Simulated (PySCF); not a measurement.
# C₄H₄CoN₄ (+2): ligand-field states, part 2 of 3

PySCF 2.14.0. Atoms count from 0.

## Step 5: Ligand-field states: state-averaged CASSCF (angle to the S4 axis at 60°)

Job settings and geometry (Å):

```
{"job": {"kind": "lf", "basis": {"metal": "x2c-TZVPall", "ligand": "x2c-SVPall"}, "nevpt": true, "reuse": true}, "charge": 2, "metal": "Co", "open_shell": "d7"}
Co     0.000000     0.000000     0.000000
N      1.252302     1.252302     1.022500
C      1.956530     1.956530     1.597500
H      2.617892     2.617892     2.137500
N     -1.252302    -1.252302     1.022500
C     -1.956530    -1.956530     1.597500
H     -2.617892    -2.617892     2.137500
N     -1.252302     1.252302    -1.022500
C     -1.956530     1.956530    -1.597500
H     -2.617892     2.617892    -2.137500
N      1.252302    -1.252302    -1.022500
C      1.956530    -1.956530    -1.597500
H      2.617892    -2.617892    -2.137500
```

With the program's defaults for keys left out, this is: state-averaged CASSCF of the metal d shell, SC-NEVPT2 on the averaged canonical orbitals, state-interaction spin-orbit coupling.

What it wrote:

```text
basis functions 180, electrons 81, active (7e, 5o)
start from the orbitals of the previous structure
stage 1: DIIS on the effective Fock matrix, level shift 0.30
cycle   1  E = -1754.4603703631  dE = -1.754e+03  max|g| = 3.027e+00
cycle   2  E = -1761.8616015424  dE = -7.401e+00  max|g| = 8.919e-01
cycle   3  E = -1762.5911759441  dE = -7.296e-01  max|g| = 3.247e-01
cycle   4  E = -1762.6384523184  dE = -4.728e-02  max|g| = 2.284e-01
cycle   5  E = -1762.7318267370  dE = -9.337e-02  max|g| = 9.690e-02
cycle   6  E = -1762.7254553406  dE =  6.371e-03  max|g| = 8.278e-02
cycle   7  E = -1762.7434971510  dE = -1.804e-02  max|g| = 6.826e-02
cycle   8  E = -1762.7457367060  dE = -2.240e-03  max|g| = 6.016e-02
cycle   9  E = -1762.7437296186  dE =  2.007e-03  max|g| = 7.400e-02
cycle  10  E = -1762.7414421963  dE =  2.287e-03  max|g| = 7.650e-02
cycle  11  E = -1762.7380052036  dE =  3.437e-03  max|g| = 9.444e-02
cycle  12  E = -1762.7271331434  dE =  1.087e-02  max|g| = 1.406e-01
cycle  13  E = -1762.6994983109  dE =  2.763e-02  max|g| = 2.172e-01
cycle  14  E = -1762.6445676960  dE =  5.493e-02  max|g| = 2.967e-01
cycle  15  E = -1762.5579966673  dE =  8.657e-02  max|g| = 3.630e-01
stage 2: quasi-Newton rotations from the point of smallest gradient
cycle  17  E = -1762.7510278337  dE = -5.291e-03  max|g| = 1.883e-02
cycle  18  E = -1762.7512179975  dE = -1.902e-04  max|g| = 1.403e-02
cycle  19  E = -1762.7513158212  dE = -9.782e-05  max|g| = 1.507e-03
cycle  20  E = -1762.7513236000  dE = -7.779e-06  max|g| = 7.357e-04
cycle  21  E = -1762.7513258933  dE = -2.293e-06  max|g| = 5.540e-04
cycle  22  E = -1762.7513262153  dE = -3.220e-07  max|g| = 2.796e-04
cycle  23  E = -1762.7513263472  dE = -1.319e-07  max|g| = 1.037e-04
cycle  24  E = -1762.7513263796  dE = -3.237e-08  max|g| = 2.516e-05
cycle  25  E = -1762.7513263811  dE = -1.471e-09  max|g| = 6.487e-06
converged average energy = -1762.7513263811

 mult deg   label        CASSCF/cm-1   NEVPT2/cm-1
   4   1   4B1                 0.0           0.0
   4   2   4E               2986.6        3718.4
   4   1   4B2              4897.0        6106.1
   4   1   4A2              5587.6        6990.7
   4   2   4E               6621.4        8102.6
   2   2   2E              20136.8       18634.8
   2   1   2B1             20151.8       18819.9
   2   1   2A1             20421.3       19140.2
   2   1   2A2             20663.4       19452.5
   4   2   4E              21898.7       20008.4
   2   1   2A1             21008.5       20186.3
   4   1   4A2             23269.3       21455.4
   2   2   2E              22465.2       21956.6
   2   1   2B2             23093.5       22842.6
   2   2   2E              25610.6       23823.7
   2   1   2A2             27076.6       25410.9
   2   2   2E              27345.9       25836.9
   2   1   2B2             27373.5       25949.9
   2   1   2A1             27778.4       26469.7
   2   2   2E              29361.7       27201.7
   2   1   2A2             29553.7       27940.0
   2   1   2B1             29472.8       28225.2
   2   1   2A2             29307.8       28681.7
   2   1   2B2             31236.4       29594.0
   2   2   2E              30606.8       30518.4
   2   2   2E              31741.1       30557.6
   2   1   2A1             33256.8       32977.4
   2   1   2B1             33368.9       32991.5
   2   1   2B1             45195.7       40669.3
   2   2   2E              45766.9       41288.7
   2   1   2B2             46462.0       42197.9
   2   1   2A2             46892.8       42773.1
   2   2   2E              47001.3       43014.6
   2   1   2B1             69067.0       60922.6
   2   1   2B2             69672.8       61827.9
   2   1   2A1             71006.1       63145.4
   2   2   2E              71327.8       63809.2

spin-orbit levels / cm-1
      0.00  x2  4B1 0.97
     21.38  x2  4B1 0.98
   3604.65  x2  4E 0.96
   3781.41  x2  4E 0.97
   3806.48  x2  4E 0.97
   3941.69  x2  4E 0.96
   6085.54  x2  4B2 0.93 4E 0.06
   6171.84  x2  4B2 0.93 4E 0.05
   6961.19  x2  4A2 0.78 4E 0.18
   7099.41  x2  4A2 0.94 4E 0.03
   7941.09  x2  4E 0.92 4A2 0.05
   8300.29  x2  4E 0.83 4A2 0.13
   8474.03  x2  4E 0.94 4A2 0.04
   8730.39  x2  4E 0.95 4B2 0.04
  18442.85  x2  2E 0.62 2B1 0.36
  18557.80  x2  2E 0.82 2A1 0.07 2A2 0.06
  19087.44  x2  2A1 0.68 2A2 0.20 2E 0.09
  19202.97  x2  2B1 0.62 2E 0.36
  19682.49  x2  2A2 0.62 2A1 0.23 4E 0.12
  19870.91  x2  4E 1.00
  19979.43  x2  4E 0.96
  20127.05  x2  4E 0.88 2A2 0.05
  20286.54  x2  4E 0.88 2A2 0.05
  20466.21  x2  2A1 0.88 2E 0.07 4E 0.03
  21468.53  x2  4A2 0.95
  21595.92  x2  4A2 0.92 4E 0.05
  21900.91  x2  2E 0.96
  22115.03  x2  2E 0.90 2B2 0.09
  23016.31  x2  2B2 0.90 2E 0.09
  23724.93  x2  2E 0.97
```

Wall time 13 s (1 thread of Arm Neoverse V2, shared host); peak memory 0.45 GiB.

Key values:

| quantity | value |
| --- | --- |
| spin-orbit constant ζ | 512 cm⁻¹ |

Powder susceptibility:

| T (K) | χT (cm³ K/mol) | μ(eff) |
| --- | --- | --- |
| 2 | 1.639 | 3.62 |
| 20 | 2.344 | 4.33 |
| 100 | 2.497 | 4.47 |
| 300 | 2.584 | 4.55 |

## Step 6: Ligand-field states: state-averaged CASSCF (angle to the S4 axis at 65°)

Job settings and geometry (Å):

```
{"job": {"kind": "lf", "basis": {"metal": "x2c-TZVPall", "ligand": "x2c-SVPall"}, "nevpt": true, "reuse": true}, "charge": 2, "metal": "Co", "open_shell": "d7"}
Co     0.000000     0.000000     0.000000
N      1.310551     1.310551     0.864254
C      2.047536     2.047536     1.350265
H      2.739661     2.739661     1.806693
N     -1.310551    -1.310551     0.864254
C     -2.047536    -2.047536     1.350265
H     -2.739661    -2.739661     1.806693
N     -1.310551     1.310551    -0.864254
C     -2.047536     2.047536    -1.350265
H     -2.739661     2.739661    -1.806693
N      1.310551    -1.310551    -0.864254
C      2.047536    -2.047536    -1.350265
H      2.739661    -2.739661    -1.806693
```

Method: state-averaged CASSCF of the metal d shell, SC-NEVPT2 on the averaged canonical orbitals, state-interaction spin-orbit coupling.

What it wrote:

```text
basis functions 180, electrons 81, active (7e, 5o)
start from the orbitals of the previous structure
stage 1: DIIS on the effective Fock matrix, level shift 0.30
cycle   1  E = -1759.3189236328  dE = -1.759e+03  max|g| = 2.250e+00
cycle   2  E = -1762.3965944206  dE = -3.078e+00  max|g| = 5.248e-01
cycle   3  E = -1762.6828038277  dE = -2.862e-01  max|g| = 1.775e-01
cycle   4  E = -1762.6537501597  dE =  2.905e-02  max|g| = 1.900e-01
cycle   5  E = -1762.6923072700  dE = -3.856e-02  max|g| = 1.495e-01
cycle   6  E = -1762.7335142137  dE = -4.121e-02  max|g| = 8.145e-02
cycle   7  E = -1762.7359527928  dE = -2.439e-03  max|g| = 8.059e-02
cycle   8  E = -1762.7439714845  dE = -8.019e-03  max|g| = 4.039e-02
cycle   9  E = -1762.7470369756  dE = -3.065e-03  max|g| = 1.569e-02
cycle  10  E = -1762.7449095180  dE =  2.127e-03  max|g| = 4.599e-02
cycle  11  E = -1762.7409150657  dE =  3.994e-03  max|g| = 6.984e-02
cycle  12  E = -1762.7329384893  dE =  7.977e-03  max|g| = 1.013e-01
cycle  13  E = -1762.7165618906  dE =  1.638e-02  max|g| = 1.557e-01
cycle  14  E = -1762.6593302674  dE =  5.723e-02  max|g| = 2.664e-01
cycle  15  E = -1762.5435999821  dE =  1.157e-01  max|g| = 3.884e-01
stage 2: quasi-Newton rotations from the point of smallest gradient
cycle  17  E = -1762.7475223277  dE = -4.854e-04  max|g| = 1.571e-02
cycle  18  E = -1762.7476116985  dE = -8.937e-05  max|g| = 5.692e-03
cycle  19  E = -1762.7476279209  dE = -1.622e-05  max|g| = 4.557e-04
cycle  20  E = -1762.7476285413  dE = -6.204e-07  max|g| = 2.052e-04
cycle  21  E = -1762.7476286863  dE = -1.450e-07  max|g| = 1.634e-04
cycle  22  E = -1762.7476287112  dE = -2.497e-08  max|g| = 7.695e-05
cycle  23  E = -1762.7476287165  dE = -5.327e-09  max|g| = 2.401e-05
cycle  24  E = -1762.7476287180  dE = -1.498e-09  max|g| = 1.116e-05
cycle  25  E = -1762.7476287184  dE = -3.092e-10  max|g| = 4.064e-06
converged average energy = -1762.7476287184

 mult deg   label        CASSCF/cm-1   NEVPT2/cm-1
   4   1   4B1                 0.0           0.0
   4   2   4E               2178.2        2739.8
   4   1   4A2              4417.1        5592.3
   4   1   4B2              6188.8        7737.0
   4   2   4E               6694.8        8111.0
   2   2   2E              18936.7       16821.8
   2   1   2A1             19089.3       17396.8
   2   1   2B1             19811.1       18421.8
   2   1   2A2             20518.1       19343.5
   2   1   2A1             20742.6       19524.6
   4   2   4E              21469.6       19645.1
   2   2   2E              22118.8       21491.6
   2   2   2E              24523.3       22714.5
   4   1   4A2             24358.8       22777.6
   2   1   2B2             23067.5       22830.0
   2   1   2A2             26265.6       24684.1
   2   1   2B2             27690.4       26355.5
   2   2   2E              27744.5       26533.5
   2   1   2A2             28974.2       26931.7
   2   2   2E              29344.9       26996.3
   2   1   2A1             28084.0       27321.1
   2   1   2B1             30329.7       28981.3
   2   1   2B2             30972.5       29196.8
   2   1   2A2             30059.6       29669.2
   2   2   2E              31899.4       30920.1
   2   2   2E              31119.0       31139.7
   2   1   2B1             33043.3       32680.1
   2   1   2A1             32985.4       32721.0
   2   1   2B1             45112.2       40623.7
   2   2   2E              45450.2       41033.5
   2   1   2B2             46882.7       42834.9
   2   1   2A2             47119.4       43083.8
   2   2   2E              47248.0       43368.6
   2   1   2B1             68489.6       60435.6
   2   1   2B2             68631.5       60648.4
   2   2   2E              71839.9       64467.7
   2   1   2A1             72094.8       64480.3

spin-orbit levels / cm-1
      0.00  x2  4B1 0.95 4E 0.05
     46.24  x2  4B1 0.97
   2672.89  x2  4E 0.96 4A2 0.03
   2858.08  x2  4E 0.97
   2865.10  x2  4E 0.97
   3019.82  x2  4E 0.95 4B1 0.04
   5739.29  x2  4A2 0.91 4E 0.05 4E 0.04
   5772.17  x2  4A2 0.96
   7531.40  x2  4B2 0.73 4E 0.26
   7618.31  x2  4B2 0.63 4E 0.35
   7920.57  x2  4E 0.95
   8449.41  x2  4E 0.64 4B2 0.35
   8541.73  x2  4E 0.94 4B2 0.05
   8915.65  x2  4E 0.78 4B2 0.21
  16727.57  x2  2E 0.70 2A1 0.28
  16811.06  x2  2E 0.95 2B1 0.04
  17879.69  x2  2A1 0.71 2E 0.28
  18632.68  x2  2B1 0.94 2E 0.04
  19316.47  x2  2A2 0.69 2A1 0.22 4E 0.06
  19548.47  x2  4E 1.00
  19649.32  x2  4E 0.97
  19667.85  x2  4E 0.49 2A1 0.43 2A2 0.06
  19877.20  x2  4E 0.57 2A1 0.30 2A2 0.12
  19985.10  x2  4E 0.84 2A2 0.10 2A1 0.03
  21516.17  x2  2E 0.97
  21692.56  x2  2E 0.95 2B2 0.03
  22473.92  x2  2E 0.64 4A2 0.33
  22851.77  x2  4A2 0.83 2E 0.15
  22963.48  x2  2B2 0.45 4A2 0.39 2E 0.13
  23062.55  x2  2B2 0.50 4A2 0.25 2E 0.21
```

Wall time 13 s (1 thread of Arm Neoverse V2, shared host); peak memory 0.45 GiB.

Key values:

| quantity | value |
| --- | --- |
| spin-orbit constant ζ | 512 cm⁻¹ |

Powder susceptibility:

| T (K) | χT (cm³ K/mol) | μ(eff) |
| --- | --- | --- |
| 2 | 1.685 | 3.67 |
| 20 | 2.239 | 4.23 |
| 100 | 2.632 | 4.59 |
| 300 | 2.738 | 4.68 |

## Step 7: Ligand-field states: state-averaged CASSCF (angle to the S4 axis at 72°)

Job settings and geometry (Å):

```
{"job": {"kind": "lf", "basis": {"metal": "x2c-TZVPall", "ligand": "x2c-SVPall"}, "nevpt": true, "reuse": true}, "charge": 2, "metal": "Co", "open_shell": "d7"}
Co     0.000000     0.000000     0.000000
N      1.375259     1.375259     0.631940
C      2.148633     2.148633     0.987309
H      2.874931     2.874931     1.321048
N     -1.375259    -1.375259     0.631940
C     -2.148633    -2.148633     0.987309
H     -2.874931    -2.874931     1.321048
N     -1.375259     1.375259    -0.631940
C     -2.148633     2.148633    -0.987309
H     -2.874931     2.874931    -1.321048
N      1.375259    -1.375259    -0.631940
C      2.148633    -2.148633    -0.987309
H      2.874931    -2.874931    -1.321048
```

With the program's defaults for keys left out, this is: state-averaged CASSCF of the metal d shell, SC-NEVPT2 on the averaged canonical orbitals, state-interaction spin-orbit coupling.

What it wrote:

```text
basis functions 180, electrons 81, active (7e, 5o)
start from the orbitals of the previous structure
stage 1: DIIS on the effective Fock matrix, level shift 0.30
cycle   1  E = -1757.1047216084  dE = -1.757e+03  max|g| = 2.725e+00
cycle   2  E = -1762.0558954392  dE = -4.951e+00  max|g| = 6.052e-01
cycle   3  E = -1762.6201377932  dE = -5.642e-01  max|g| = 2.336e-01
cycle   4  E = -1762.7160059821  dE = -9.587e-02  max|g| = 9.673e-02
cycle   5  E = -1762.7189215778  dE = -2.916e-03  max|g| = 1.249e-01
cycle   6  E = -1762.7345643702  dE = -1.564e-02  max|g| = 4.734e-02
cycle   7  E = -1762.7343654767  dE =  1.989e-04  max|g| = 6.652e-02
cycle   8  E = -1762.7345411152  dE = -1.756e-04  max|g| = 4.790e-02
cycle   9  E = -1762.7346305532  dE = -8.944e-05  max|g| = 5.472e-02
cycle  10  E = -1762.7343861516  dE =  2.444e-04  max|g| = 6.619e-02
cycle  11  E = -1762.7338739035  dE =  5.122e-04  max|g| = 6.999e-02
cycle  12  E = -1762.7329975558  dE =  8.763e-04  max|g| = 7.639e-02
cycle  13  E = -1762.7315078337  dE =  1.490e-03  max|g| = 8.578e-02
cycle  14  E = -1762.7289335462  dE =  2.574e-03  max|g| = 1.012e-01
cycle  15  E = -1762.7256009083  dE =  3.333e-03  max|g| = 1.193e-01
stage 2: quasi-Newton rotations from the point of smallest gradient
cycle  17  E = -1762.7396981263  dE = -5.134e-03  max|g| = 1.641e-02
cycle  18  E = -1762.7399667156  dE = -2.686e-04  max|g| = 1.633e-02
cycle  19  E = -1762.7401703084  dE = -2.036e-04  max|g| = 1.637e-03
cycle  20  E = -1762.7401784713  dE = -8.163e-06  max|g| = 6.375e-04
cycle  21  E = -1762.7401799780  dE = -1.507e-06  max|g| = 3.047e-04
cycle  22  E = -1762.7401800726  dE = -9.464e-08  max|g| = 1.581e-04
cycle  23  E = -1762.7401801111  dE = -3.846e-08  max|g| = 6.075e-05
cycle  24  E = -1762.7401801194  dE = -8.276e-09  max|g| = 2.176e-05
cycle  25  E = -1762.7401801216  dE = -2.213e-09  max|g| = 5.062e-06
converged average energy = -1762.7401801216

 mult deg   label        CASSCF/cm-1   NEVPT2/cm-1
   4   1   4B1                 0.0           0.0
   4   2   4E                965.2        1287.7
   4   1   4A2              2459.7        3203.6
   4   2   4E               6637.8        7882.1
   4   1   4B2              8071.7       10127.0
   2   1   2A1             15710.5       12800.0
   2   2   2E              16681.1       13589.3
   2   1   2B1             19102.7       17505.0
   2   1   2A2             19856.4       18732.2
   4   2   4E              20999.3       19379.3
   2   1   2A1             20843.7       19634.1
   2   2   2E              21348.6       20442.2
   2   2   2E              23145.5       21270.5
   2   1   2B2             22244.6       21648.3
   2   1   2A2             24693.8       22581.0
   4   1   4A2             26123.0       25021.4
   2   1   2A2             27946.5       25837.4
   2   2   2E              27566.7       25982.6
   2   1   2B2             27900.2       26408.9
   2   2   2E              29946.6       28329.3
   2   1   2B1             30798.9       28338.4
   2   1   2A1             29408.9       29486.9
   2   1   2B2             31159.0       29748.6
   2   2   2E              31761.8       31037.9
   2   1   2A2             31701.3       31573.2
   2   2   2E              32306.6       32314.1
   2   1   2A1             32622.4       32342.4
   2   1   2B1             32781.2       33130.8
   2   1   2B1             45149.5       40896.1
   2   2   2E              45175.8       41024.1
   2   1   2B2             47508.0       43778.0
   2   1   2A2             47896.1       44226.1
   2   2   2E              47873.5       44281.6
   2   1   2B2             67460.0       59445.6
   2   1   2B1             68290.8       60635.0
   2   2   2E              72624.3       65510.0
   2   1   2A1             73742.5       66555.0

spin-orbit levels / cm-1
      0.00  x2  4B1 0.85 4E 0.14
    107.67  x2  4B1 0.91 4E 0.08
   1328.93  x2  4E 0.92 4A2 0.06
   1521.68  x2  4E 0.96
   1572.70  x2  4E 0.91 4B1 0.07
   1784.04  x2  4E 0.84 4B1 0.14
   3550.62  x2  4A2 0.95 4E 0.05
   3571.84  x2  4A2 0.91 4E 0.08
   7770.79  x2  4E 0.98
   7949.87  x2  4E 0.96
   8168.63  x2  4E 0.94 4B2 0.05
   8522.59  x2  4E 0.98
  10467.22  x2  4B2 0.97
  10528.63  x2  4B2 0.93 4E 0.07
  12842.60  x2  2A1 0.81 2E 0.18
  13694.61  x2  2E 0.98
  14337.43  x2  2E 0.81 2A1 0.18
  17790.40  x2  2B1 0.97
  18869.99  x2  2A2 0.89 2A1 0.04 2E 0.04
  19418.67  x2  4E 1.00
  19492.37  x2  4E 0.96
  19563.70  x2  4E 0.88 2A1 0.06 2E 0.03
  19784.30  x2  4E 0.95
  19910.60  x2  2A1 0.86 4E 0.08 2A2 0.05
  20675.86  x2  2E 0.92 2A2 0.04
  20730.46  x2  2E 0.94 2B2 0.04
  21385.91  x2  2E 0.89 2B2 0.04
  21913.50  x2  2E 0.90
  21988.93  x2  2B2 0.92 2E 0.04
  23011.22  x2  2A2 0.92 2E 0.03
```

Run time: 13 s. Hardware: 1 thread of Arm Neoverse V2, shared host; peak memory 0.45 GiB.

From this job:

| quantity | value |
| --- | --- |
| spin-orbit constant ζ | 513 cm⁻¹ |

Powder susceptibility:

| T (K) | χT (cm³ K/mol) | μ(eff) |
| --- | --- | --- |
| 2 | 2.020 | 4.02 |
| 20 | 2.370 | 4.35 |
| 100 | 3.132 | 5.00 |
| 300 | 3.353 | 5.18 |

(Part 2 of 3 ends here.)
